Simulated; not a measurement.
# Ba4GaSn3: one candidate structure

Where does Ba4GaSn3 go from the start given, VCu3S4 type (P-43m, No. 215)?

Program: an electronic-structure code. Level of theory: DFT PBE, scalar-relativistic, plane waves, PAW. These are calculated values, not measurements.

**1. The structure to begin with**

Symmetry: P-43m, No. 215, cubic system. The conventional cell has a = 6.991 Å, b = 6.991 Å, c = 6.991 Å, α = 90.00°, β = 90.00°, γ = 90.00°. Ba (site symmetry 3m) has 1 Ga at 2.85 Å and 3 Sn at 2.97 Å in its first shell of neighbours. Ga (site symmetry -43m) is surrounded by 4 Ba at 2.85 Å. Sn (site symmetry -42m) has 4 Ba at 2.97 Å in its first shell of neighbours.

Coordinates:

```
Ba Ga Sn
1.0
     6.99065    0.00000    0.00000
     0.00000    6.99065    0.00000
     0.00000    0.00000    6.99065
Ba Ga Sn
4 1 3
Direct
  0.23500 0.23500 0.23500
  0.23500 0.76500 0.76500
  0.76500 0.76500 0.23500
  0.76500 0.23500 0.76500
  0.00000 0.00000 0.00000
  0.50000 0.00000 0.00000
  0.00000 0.50000 0.00000
  0.00000 0.00000 0.50000
```

**2. Quick check of gap, pressure and forces**

Input file input.yaml:

```yaml
crystal:
  lattice:
    - [6.9906474317, 0.0, 0.0]
    - [0.0, 6.9906474317, 0.0]
    - [0.0, 0.0, 6.9906474317]
  atoms:
    - { symbol: Ba, position: [0.235, 0.235, 0.235] }
    - { symbol: Ba, position: [0.235, 0.765, 0.765] }
    - { symbol: Ba, position: [0.765, 0.765, 0.235] }
    - { symbol: Ba, position: [0.765, 0.235, 0.765] }
    - { symbol: Ga, position: [0.0, 0.0, 0.0] }
    - { symbol: Sn, position: [0.5, 0.0, 0.0] }
    - { symbol: Sn, position: [0.0, 0.5, 0.0] }
    - { symbol: Sn, position: [0.0, 0.0, 0.5] }
basis:
  ecutwfc: 420
kpoints:
  mp_grid: { grid: [4, 4, 4] }
hamiltonian:
  xc: pbe
scf:
  occupations: { method: gaussian, width: 0.1 }
  lower_state_search: "off"
output:
  forces: true
  stress: true
  eigenvalues: true
```

On the command line:

```console
$ dft run input.yaml --threads 1 --pin off --max-ram 2560MiB --backend cpu --events-out ev --progress --plain --runs-dir out
```

What it wrote, shortened:

```text
Warning: RAYON_NUM_THREADS=1 ignored (pool sized by the plan → 1); use --threads N
[...]
Pseudopotentials: kind: paw
Pseudopotential: Ba, paw, valence charge 10, recommended cutoff 420 eV (normal), Ba.paw
Pseudopotential: Ga, paw, valence charge 13, recommended cutoff 420 eV (normal), Ga.paw
Pseudopotential: Sn, paw, valence charge 14, recommended cutoff 420 eV (normal), Sn.paw
Functional definition: PBE
[...]
Crystal: 8 atoms, lattice volume = 341.627 Å³
Basis set: ecut = 420 eV, 6667 PW (Γ), exchange–correlation on 96×96×96 points (8 copies of the dense FFT grid, shifted against one another)
Bands: 57, of which v1, the nominal top of the filled ones, is band 48 counted from 1 (47 counted from 0)
[...]
Entropy (-TS):   -0.033348 eV (-4.168 meV/atom)
Fermi energy:    6.654327 eV
[...]
--- Forces (eV/Å), atoms counted from 1 ---
  atom   1  Ba     1.85316391     1.85316391     1.85316391
  atom   2  Ba     1.85316391    -1.85316391    -1.85316391
  atom   3  Ba    -1.85316391    -1.85316391     1.85316391
  atom   4  Ba    -1.85316391     1.85316391    -1.85316391
  atom   5  Ga     0.00000000    -0.00000000     0.00000000
  atom   6  Sn     0.00000000     0.00000000     0.00000000
  atom   7  Sn     0.00000000    -0.00000000    -0.00000000
  atom   8  Sn     0.00000000     0.00000000    -0.00000000
[...]
--- Stress (GPa, compression-positive) ---
       10.335153       0.000000      -0.000000
        0.000000      10.335153       0.000000
       -0.000000       0.000000      10.335153
  P = ⅓ Tr σ = 10.3352 GPa (103.352 kbar)
--- Band table (eV; the first three rows and the last of 10) ---
[...]
```

Run time: 17 s. Hardware: 1 thread of Arm Neoverse V1, shared host; peak memory 0.54 GiB.

The probe gives pressure 10.3 GPa, largest force 3.21 eV/Å, gap on this mesh none (metal). With stress or forces this large, a rough relaxation on a coarse mesh goes ahead of the careful one.

[end of part 1 of 3]
